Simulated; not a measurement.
# CoPS: one candidate structure

Aim: relax CoPS from this start, matlockite type (P4/nmm, No. 129), and see where it ends.

Computed with an electronic-structure code (DFT PBEsol, scalar-relativistic, plane waves, PAW, unless a step's input says otherwise).

### Step 1. The starting structure

The structure is tetragonal, space group P4/nmm (No. 129). The conventional cell has a = 3.502 Å, b = 3.502 Å, c = 6.163 Å, α = 90.00°, β = 90.00°, γ = 90.00°. Co (site symmetry 4mm) has 4 S at 2.16 Å and 5 P at 2.63 to 2.73 Å in its first shell of neighbours. P (site symmetry 4mm) has 5 Co at 2.63 to 2.73 Å in its first shell of neighbours. Around S (site symmetry -4m2) lie 4 Co at 2.16 Å and 4 S at 2.48 Å.

Structure file:

```
CELL_PARAMETERS angstrom
3.50223 0.00000 0.00000
0.00000 3.50223 0.00000
0.00000 0.00000 6.16349
ATOMIC_POSITIONS crystal
Co 0.50000 0.00000 0.20550
Co 0.00000 0.50000 0.79450
P 0.50000 0.00000 0.64850
P 0.00000 0.50000 0.35150
S 0.00000 0.00000 0.00000
S 0.50000 0.50000 0.00000
```

### Step 2. Probe: one point at the start

input.yaml reads:

```yaml
crystal:
  lattice:
    - [3.5022282965, 0.0, 0.0]
    - [0.0, 3.5022282965, 0.0]
    - [0.0, 0.0, 6.1634851107]
  atoms:
    - { symbol: Co, position: [0.5, 0.0, 0.2055], spin: 3.0 }
    - { symbol: Co, position: [0.0, 0.5, 0.7945], spin: 3.0 }
    - { symbol: P, position: [0.5, 0.0, 0.6485] }
    - { symbol: P, position: [0.0, 0.5, 0.3515] }
    - { symbol: S, position: [0.0, 0.0, 0.0] }
    - { symbol: S, position: [0.5, 0.5, 0.0] }
basis:
  ecutwfc: 420
kpoints:
  mp_grid: { grid: [6, 6, 4] }
hamiltonian:
  xc: pbesol
scf:
  occupations: { method: gaussian, width: 0.1 }
  lower_state_search: "off"
output:
  forces: true
  stress: true
  eigenvalues: true
  populations: true
magnetization:
  spin_polarized: true
```

Command:

```
$ dft run input.yaml --threads 1 --pin off --max-ram 2560MiB --backend cpu --events-out ev --progress --plain --runs-dir out
```

Log (excerpt; [...] marks lines left out):

```text
Warning: RAYON_NUM_THREADS=1 ignored (pool sized by the plan → 1); use --threads N
[...]
Pseudopotentials: kind: paw
Pseudopotential: Co, paw, valence charge 17, recommended cutoff 420 eV (normal), Co.paw
Pseudopotential: P, paw, valence charge 5, recommended cutoff 420 eV (normal), P.paw
Pseudopotential: S, paw, valence charge 6, recommended cutoff 420 eV (normal), S.paw
Functional definition: PBEsol
[...]
Crystal: 6 atoms, lattice volume = 75.599 Å³
Basis set: ecut = 420 eV, 1489 PW (Γ), exchange–correlation on 48×48×90 points (8 copies of the dense FFT grid, shifted against one another)
Bands: 38, of which v1, the nominal top of the filled ones, is band 28 counted from 1 (27 counted from 0)
Symmetry: 16 space group operations
Space group: P4/nmm (ITA 129), of the structure as read, at distance tolerance 4.2e-5 Å
[...]
WARN: the starting moments were not kept: the SCF closed with an absolute magnetisation of 6.2e-6 μB, where they sum to 6 μB in size (2 sites). That is at most 0.1 of that sum. Measured as dr2_m measures the in/out step, that magnetisation stands 1.5e-11 eV from none, at or under the [...]
--- Forces (eV/Å), atoms counted from 1 ---
  atom   1  Co     0.00000000     0.00000000     2.73643965
  atom   2  Co     0.00000000     0.00000000    -2.73643965
  atom   3  P      0.00000000     0.00000000    -2.01165133
  atom   4  P      0.00000000     0.00000000     2.01165133
  atom   5  S      0.00000000     0.00000000     0.00000000
  atom   6  S      0.00000000     0.00000000     0.00000000
[...]
--- Stress (GPa, compression-positive) ---
       19.591785       0.000000       0.000000
        0.000000      19.591785       0.000000
        0.000000       0.000000       2.742897
  P = ⅓ Tr σ = 13.9755 GPa (139.755 kbar)
--- Band table (eV; the first three rows and the last of 60) ---
[...]
--- Löwdin populations: 6 sites ---
  site symbol       q [e]    m [muB]
     0     Co     16.5450    -0.0000
     1     Co     16.5450    -0.0000
     2      P      5.2085     0.0000
     3      P      5.2085     0.0000
     4      S      5.8078    -0.0000
     5      S      5.8078    -0.0000
  spilling = 0.015670 (of n_electrons = 56.000000)
```

Wall time 18 s (1 thread of Arm Neoverse V1, shared host); peak memory 0.41 GiB.

Per atom:

```csv
atom,Löwdin electrons
Co1,16.55
Co2,16.55
P3,5.21
P4,5.21
S5,5.81
S6,5.81
```

The Löwdin counts miss 0.88 of the 56 electrons, which the atomic orbitals do not span, so they are no charges.

From the probe: pressure 14.0 GPa, largest force 2.74 eV/Å, gap on this mesh none (metal). Stress or forces are large, so a loose relaxation on a coarse mesh comes first.

(Continued in part 2 of 3.)
